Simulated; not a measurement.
# ZrTiSe4: the cost of one run

Computed with an electronic-structure code (DFT PBE+D3(BJ), scalar-relativistic, plane waves, PAW, unless a step's input says otherwise).

## Step 1: The structure to begin with

Symmetry: P2/m, No. 10, monoclinic system. Conventional cell: a = 6.100 Å, b = 3.669 Å, c = 6.200 Å, α = 90.00°, β = 90.00°, γ = 90.00°. Zr (site symmetry 2/m) has 6 Se at 2.55 to 2.61 Å as nearest neighbours. Ti (site symmetry 2/m) has 6 Se at 2.55 to 2.61 Å as nearest neighbours. Se (site symmetry m) is surrounded by 1 Ti at 2.55 Å and 2 Zr at 2.61 Å. Se (site symmetry m) has 1 Zr at 2.55 Å and 2 Ti at 2.61 Å as nearest neighbours.

Structure file:

```xyz
6
Lattice="6.1000 0.0000 0.0000 0.0000 3.6690 0.0000 0.0000 0.0000 6.2000" Properties=species:S:1:pos:R:3 pbc="T T T"
Zr    0.0000    1.8345    3.1000
Ti    0.0000    0.0000    0.0000
Se    1.5250    0.0000    2.0460
Se    4.5750    0.0000    4.1540
Se    1.5250    1.8345    5.1460
Se    4.5750    1.8345    1.0540
```

The structure comes from the Crystallography Open Database.

(A quick probe on a coarse mesh, which set the mesh and smearing, is not shown.)

## Step 3: Rough relaxation on the coarse mesh

Contents of input.yaml:

```yaml
crystal:
  lattice:
    - [6.1, 0.0, 0.0]
    - [0.0, 3.669, 0.0]
    - [0.0, 0.0, 6.2]
  atoms:
    - { symbol: Zr, position: [0.0, 0.5, 0.5] }
    - { symbol: Ti, position: [0.0, 0.0, 0.0] }
    - { symbol: Se, position: [0.25, 0.0, 0.33] }
    - { symbol: Se, position: [0.75, 0.0, 0.67] }
    - { symbol: Se, position: [0.25, 0.5, 0.83] }
    - { symbol: Se, position: [0.75, 0.5, 0.17] }
basis:
  ecutwfc: 420
kpoints:
  mp_grid: { grid: [4, 6, 4] }
hamiltonian:
  xc: pbe
  dispersion: d3bj
scf:
  occupations: { method: gaussian, width: 0.1 }
output:
  forces: true
  stress: true
  eigenvalues: true
relax:
  adjacent_minimum: "off"
  f_tol: 0.05
  max_steps: 80
  cell: { stress_tol: 0.5 }
```

The run is started by

```sh
> dft run input.yaml --threads 1 --pin off --max-ram 2560MiB --backend cpu --events-out ev --progress --plain --runs-dir out
```

**Question.** How long does this run take on 1 thread of Arm Neoverse V2, shared host, and how much memory does it need?

About 2.1 min, with a peak of 0.55 GiB.
